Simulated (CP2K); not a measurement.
# GFN2-xTB run of AlGeNH4O (SMILES [NH2][GeH]1[O][AlH]1)

What is the vertical ionisation energy of AlGeNH4O at GFN2-xTB? 

Program for the calculation: CP2K 2026.2.

2 further runs of the same task are left out: 1 that didn't finish, 1 set aside as unsound or not needed.

## Step 1: Starting point

AlGeNH4O: 8 atoms, total charge 0, spin state singlet. SMILES: `[NH2][GeH]1[O][AlH]1`. Geometry: relaxed at PBE0-D4/def2-TZVP. This is one conformer, not always the lowest.

Bond lengths: N1–Ge2 1.822 Å, Ge2–O3 1.896 Å, Ge2–Al4 2.331 Å, O3–Al4 1.699 Å, N1–H5 1.009 Å, N1–H6 1.008 Å, Ge2–H7 1.543 Å, Al4–H8 1.577 Å. Some angles: N1–Ge2–O3 114.7°, N1–Ge2–Al4 126.9°, O3–Ge2–Al4 46.0°, Ge2–O3–Al4 80.7°, Ge2–Al4–O3 53.4°, N1–Ge2–H7 103.9°, O3–Ge2–H7 108.8°, Al4–Ge2–H7 128.4°, Ge2–N1–H5 116.8°, Ge2–N1–H6 117.5°.

## Step 2: A single-point energy at GFN2-xTB

calc.inp reads:

```
&GLOBAL
 PROJECT_NAME calc
 RUN_TYPE ENERGY
 PRINT_LEVEL MEDIUM
&END GLOBAL

&FORCE_EVAL
 METHOD QS
 &DFT
  CHARGE 0
  MULTIPLICITY 1
  &QS
   METHOD XTB
   EPS_DEFAULT 1.0E-10
   &XTB
    GFN_TYPE TBLITE
    &TBLITE
     METHOD GFN2
    &END TBLITE
    CHECK_ATOMIC_CHARGES F
   &END XTB
  &END QS
  &POISSON
   PERIODIC NONE
   POISSON_SOLVER ANALYTIC
  &END POISSON
  &SCF
   SCF_GUESS ATOMIC
   EPS_SCF 1.0E-07
   MAX_SCF 150
   ADDED_MOS 2
   &DIAGONALIZATION
    ALGORITHM STANDARD
   &END DIAGONALIZATION
   &MIXING
    METHOD DIRECT_P_MIXING
    ALPHA 0.4
   &END MIXING
   &SMEAR ON
    METHOD FERMI_DIRAC
    ELECTRONIC_TEMPERATURE [K] 300
   &END SMEAR
  &END SCF
  &PRINT
   &MOMENTS
    PERIODIC F
    REFERENCE COM
    MAX_MOMENT 1
   &END MOMENTS
   &MO ON
    ENERGIES T
    OCCUPATION_NUMBERS T
    NDIGITS 6
    &EACH
     QS_SCF 0
    &END EACH
    ADD_LAST NUMERIC
   &END MO
   &HIRSHFELD OFF
   &END HIRSHFELD
  &END PRINT
 &END DFT
 &SUBSYS
  &CELL
   ABC [angstrom] 18.9 21.5 19.2
   PERIODIC NONE
  &END CELL
  &COORD
   N     -1.000700     1.330400     0.514400
   Ge     0.239100     0.000100     0.626900
   O      1.177500    -0.346000    -0.983500
   Al     0.431500    -1.856900    -0.769100
   H     -0.662600     2.276400     0.611900
   H     -1.682100     1.271200    -0.226100
   H      1.237900     0.511900     1.685400
   H      0.351700    -3.244100    -1.515600
  &END COORD
  &TOPOLOGY
   &CENTER_COORDINATES
   &END CENTER_COORDINATES
  &END TOPOLOGY
 &END SUBSYS
&END FORCE_EVAL
```

Started as:

```sh
$ OMP_NUM_THREADS=1 cp2k.psmp calc.inp > calc.out
```

The program printed:

```text
CP2K| version string:                                       CP2K version 2026.2
[...]
 GLOBAL| Method name                                                        CP2K
[...]
 GLOBAL| Run type                                                         ENERGY
[...]
                             - Atoms:                                          8
[...]
                             - Spherical basis functions:                     30
[...]
 Number of electrons:                                                         22
[...]
  *** SCF run converged in    26 steps ***
[...]
  Fermi energy:                                                -0.30557648882076
[...]
 TB_DIPOLE| Moment [Debye]         -2.01088235      -0.33076876       1.76505650
 TB_DIPOLE| Derivative [a.u.]       0.00000000       0.00000000       0.00000000
[...]
 ENERGY| Total FORCE_EVAL ( QS ) energy [hartree]            -12.041344656454479
[...]
```

Run time: 2 s. Hardware: 1 thread of Intel Xeon at 2.70GHz, shared host; peak memory 0.19 GiB.

## Step 3: The doublet cation, same level

molecule.inp reads:

```
&GLOBAL
  PROJECT molecule
  RUN_TYPE ENERGY
  PRINT_LEVEL MEDIUM
&END GLOBAL

&FORCE_EVAL
  METHOD QS
  &DFT
    CHARGE 1
    MULTIPLICITY 2
    UNRESTRICTED_KOHN_SHAM T
    &QS
      METHOD XTB
      EPS_DEFAULT 1.0E-10
      &XTB
        GFN_TYPE TBLITE
        &TBLITE
          METHOD GFN2
        &END TBLITE
        CHECK_ATOMIC_CHARGES F
      &END XTB
    &END QS
    &POISSON
      PERIODIC NONE
      POISSON_SOLVER ANALYTIC
    &END POISSON
    &SCF
      SCF_GUESS ATOMIC
      EPS_SCF 1.0E-07
      MAX_SCF 150
      ADDED_MOS 2
      &DIAGONALIZATION
        ALGORITHM STANDARD
      &END DIAGONALIZATION
      &MIXING
        METHOD DIRECT_P_MIXING
        ALPHA 0.4
      &END MIXING
      &SMEAR ON
        METHOD FERMI_DIRAC
        ELECTRONIC_TEMPERATURE [K] 300
        FIXED_MAGNETIC_MOMENT 1.0
      &END SMEAR
    &END SCF
    &PRINT
      &MOMENTS
        PERIODIC F
        REFERENCE COM
        MAX_MOMENT 1
      &END MOMENTS
      &MO ON
        ENERGIES T
        OCCUPATION_NUMBERS T
        NDIGITS 6
        &EACH
          QS_SCF 0
        &END EACH
        ADD_LAST NUMERIC
      &END MO
      &HIRSHFELD OFF
      &END HIRSHFELD
    &END PRINT
  &END DFT
  &SUBSYS
    &CELL
      ABC 18.9 21.5 19.2
      PERIODIC NONE
    &END CELL
    &COORD
      N     -1.000700     1.330400     0.514400
      Ge     0.239100     0.000100     0.626900
      O      1.177500    -0.346000    -0.983500
      Al     0.431500    -1.856900    -0.769100
      H     -0.662600     2.276400     0.611900
      H     -1.682100     1.271200    -0.226100
      H      1.237900     0.511900     1.685400
      H      0.351700    -3.244100    -1.515600
    &END COORD
    &TOPOLOGY
      &CENTER_COORDINATES
      &END CENTER_COORDINATES
    &END TOPOLOGY
  &END SUBSYS
&END FORCE_EVAL
```

Started as:

```sh
$ OMP_NUM_THREADS=1 cp2k.psmp -i molecule.inp > molecule.out 2>&1
```

The program printed:

```text
CP2K| version string:                                       CP2K version 2026.2
[...]
 GLOBAL| Method name                                                        CP2K
[...]
 GLOBAL| Run type                                                         ENERGY
[...]
                             - Atoms:                                          8
[...]
                             - Spherical basis functions:                     30
[...]
 Number of electrons:                                                         11
[...]
  *** SCF run converged in    27 steps ***
[...]
  Fermi energy:                                                -0.55770323237555
[...]
 TB_DIPOLE| Moment [Debye]         -1.77771196      -1.18069906       0.66746490
 TB_DIPOLE| Derivative [a.u.]       0.00000000       0.00000000       0.00000000
[...]
 ENERGY| Total FORCE_EVAL ( QS ) energy [hartree]            -11.572738843731740
[...]
```

Run time: 1.9 s. Hardware: 1 thread of Intel Xeon at 2.70GHz, shared host; peak memory 0.19 GiB.

## Step 4: Outcome

At GFN2-xTB:

```
                                                   quantity          value
                             singlet AlGeNH4O: total energy   -12.04134 Eh
singlet AlGeNH4O: dipole moment (from atomic charges alone)         2.70 D
                              singlet AlGeNH4O: HOMO energy       -9.74 eV
                              singlet AlGeNH4O: LUMO energy       -7.42 eV
                            singlet AlGeNH4O: HOMO–LUMO gap        2.32 eV
                        singlet AlGeNH4O: dispersion energy  -10.87 kJ/mol
                               doublet cation: total energy   -11.57274 Eh
         doublet cation: HOMO energy (highest over α and β)      -15.98 eV
          doublet cation: LUMO energy (lowest over α and β)      -15.73 eV
                          doublet cation: dispersion energy   -8.80 kJ/mol
         vertical ionisation energy (to the doublet cation)      12.751 eV
```

**Reading.** Removing an electron at fixed nuclei costs 12.75 eV (1230 kJ/mol). xTB total energies overstate such differences by several eV unless an empirical shift is taken off; none is applied here. The dipole (singlet AlGeNH4O) comes from point charges on the atoms alone, without atomic dipoles, so it is partial.
